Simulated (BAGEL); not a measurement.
**HF/STO-3G (density fitting with qzvpp-jkfit) run of CHBFO+ (SMILES [O+]#CBF)**

Aim: the vertical electron affinity of CHBFO+ at HF/STO-3G (density fitting with qzvpp-jkfit), from 2 runs. 

The results are computed with BAGEL 1.2.2.

## 1. Starting point

The species is CHBFO+ (5 atoms), meant as a singlet with charge +1. As SMILES, `[O+]#CBF`. The coordinates come from a GFN2-xTB relaxation.

Bond lengths: O1–C2 1.103 Å, C2–B3 1.597 Å, B3–F4 1.267 Å, B3–H5 1.177 Å. Angles: O1–C2–B3 170.6°, C2–B3–F4 119.5°, C2–B3–H5 115.9°, F4–B3–H5 124.6°.

## 2. The energy at HF/STO-3G (density fitting with qzvpp-jkfit)

The input, input.json:

```json
{ "bagel" : [

{
  "title" : "molecule",
  "basis" : "sto-3g",
  "df_basis" : "qzvpp-jkfit",
  "angstrom" : true,
  "geometry" : [
    { "atom" : "O", "xyz" : [       0.493970,      -1.218080,       1.588380 ] },
    { "atom" : "C", "xyz" : [       0.146750,      -0.620160,       0.729320 ] },
    { "atom" : "B", "xyz" : [      -0.132910,       0.380610,      -0.483230 ] },
    { "atom" : "F", "xyz" : [      -1.214410,       0.281190,      -1.136490 ] },
    { "atom" : "H", "xyz" : [       0.706590,       1.176430,      -0.697970 ] }
  ]
},

{ "title" : "hf", "charge" : 1 },

{ "title" : "print", "file" : "orbitals.molden", "orbitals" : true }

]}
```

Command:

```bash
$ BAGEL_NUM_THREADS=1 BAGEL input.json > input.out
```

The log of the run:

```text
* using 1 threads per process

  ===============================================================
  ===============================================================

  *** Geometry ***

  { "atom" : "O", "xyz" : [      0.933468,     -2.301838,      3.001603 ] },
  { "atom" : "C", "xyz" : [      0.277317,     -1.171933,      1.378215 ] },
  { "atom" : "B", "xyz" : [     -0.251163,      0.719249,     -0.913172 ] },
  { "atom" : "F", "xyz" : [     -2.294902,      0.531372,     -2.147655 ] },
  { "atom" : "H", "xyz" : [      1.335262,      2.223131,     -1.318972 ] },

  Number of auxiliary basis functions:      322

  Since a DF basis is specified, we compute 2- and 3-index integrals:
    o Being stored without compression. Storage requirement is 0.001 GB

  Number of basis functions:       21
  Number of electrons      :       29

    * METHOD: MOLECULE                             0.07

  *** RHF ***

  === Nuclear Repulsion ===
    88.9641229461

      * DIIS with orbital gradients will be used.

  === RHF iteration (sto-3g) ===
      0       -233.88448008          0.03677052           0.00
      1       -233.96218652          0.03121889           0.00
      2       -234.03562198          0.00288615           0.00
      3       -234.03675886          0.00085562           0.00
      4       -234.03687336          0.00017981           0.00
      5       -234.03688131          0.00004265           0.00
      6       -234.03688180          0.00001933           0.00
      7       -234.03688193          0.00000728           0.00
      8       -234.03688194          0.00000284           0.00
      9       -234.03688194          0.00000113           0.00
     10       -234.03688194          0.00000032           0.00
     11       -234.03688194          0.00000014           0.00
     12       -234.03688194          0.00000003           0.00
     13       -234.03688194          0.00000002           0.00
     14       -234.03688194          0.00000001           0.00
    * SCF iteration converged.

    * Permanent dipole moment:
           (   -0.496780,     0.013557,    -0.353761) a.u.

    * METHOD: HF                                   0.13

    * METHOD: PRINT                                0.00

  ===============================================================
```

It took 0.34 s on 1 thread of Arm Neoverse V1, shared host.

## 3. Doublet neutral CHBFO at the same level

The input, job.json:

```json
{ "bagel": [

{
  "title": "molecule",
  "basis": "sto-3g",
  "df_basis": "qzvpp-jkfit",
  "angstrom": true,
  "geometry": [
    { "atom": "O", "xyz": [    0.493970,   -1.218080,    1.588380 ] },
    { "atom": "C", "xyz": [    0.146750,   -0.620160,    0.729320 ] },
    { "atom": "B", "xyz": [   -0.132910,    0.380610,   -0.483230 ] },
    { "atom": "F", "xyz": [   -1.214410,    0.281190,   -1.136490 ] },
    { "atom": "H", "xyz": [    0.706590,    1.176430,   -0.697970 ] }
  ]
},
{ "title": "uhf", "charge": 0, "nopen": 1 },
{ "title": "print", "file": "orbitals.molden", "orbitals": true }

]}
```

Command:

```bash
$ BAGEL_NUM_THREADS=1 BAGEL job.json > job.out
```

The log of the run:

```text
* using 1 threads per process

  ===============================================================
  ===============================================================

  *** Geometry ***

  { "atom" : "O", "xyz" : [      0.933468,     -2.301838,      3.001603 ] },
  { "atom" : "C", "xyz" : [      0.277317,     -1.171933,      1.378215 ] },
  { "atom" : "B", "xyz" : [     -0.251163,      0.719249,     -0.913172 ] },
  { "atom" : "F", "xyz" : [     -2.294902,      0.531372,     -2.147655 ] },
  { "atom" : "H", "xyz" : [      1.335262,      2.223131,     -1.318972 ] },

  Number of auxiliary basis functions:      322

  Since a DF basis is specified, we compute 2- and 3-index integrals:
    o Being stored without compression. Storage requirement is 0.001 GB

  Number of basis functions:       21
  Number of electrons      :       29

    * METHOD: MOLECULE                             0.07

  *** Open-shell HF ***

  === Nuclear Repulsion ===
    88.9641229461

      * DIIS with orbital gradients will be used.

  === UHF iteration (sto-3g) ===
      0       -234.10915667          0.05263848           0.01
      1       -234.17453473          0.03230045           0.01
      2       -234.19104017          0.02010383           0.01
      3       -234.20116620          0.00166888           0.01
      4       -234.20166794          0.00090025           0.01
      5       -234.20188561          0.00057153           0.01
      6       -234.20201670          0.00018362           0.01
      7       -234.20202743          0.00005991           0.01
      8       -234.20202893          0.00001645           0.01
      9       -234.20202908          0.00001232           0.01
     10       -234.20202914          0.00000650           0.01
     11       -234.20202921          0.00000213           0.01
     12       -234.20202923          0.00000078           0.01
     13       -234.20202923          0.00000059           0.01
     14       -234.20202924          0.00000052           0.01
     15       -234.20202924          0.00000048           0.01
     16       -234.20202924          0.00000042           0.01
     17       -234.20202925          0.00000030           0.01
     18       -234.20202925          0.00000014           0.01
     19       -234.20202925          0.00000006           0.01
     20       -234.20202925          0.00000002           0.01
     21       -234.20202925          0.00000001           0.01
     22       -234.20202925          0.00000001           0.01
    * SCF iteration converged.

    * S^2 (UHF) is 0.7543

    * Permanent dipole moment:
           (    0.013274,    -0.071902,     0.087335) a.u.

    * METHOD: UHF                                  0.27

    * METHOD: PRINT                                0.00

  ===============================================================
```

Run time: 0.47 s. Hardware: 1 thread of Arm Neoverse V1, shared host.

## 4. Outcome

Level: HF/STO-3G (density fitting with qzvpp-jkfit).

| quantity | value |
| --- | --- |
| singlet CHBFO+: total energy | -234.03688 Eh |
| singlet CHBFO+: HOMO energy | -20.14 eV |
| singlet CHBFO+: LUMO energy | -4.13 eV |
| singlet CHBFO+: HOMO–LUMO gap | 16.00 eV |
| doublet neutral CHBFO: total energy | -234.20203 Eh |
| doublet neutral CHBFO: dipole moment | 0.29 D |
| doublet neutral CHBFO: ⟨S²⟩ | 0.754 |
| vertical electron affinity (to the doublet neutral) | 4.494 eV |

What this shows: At fixed nuclei the extra electron is bound by 4.49 eV (104 kcal/mol). In a minimal basis such a difference can be off by several eV, whatever the method.
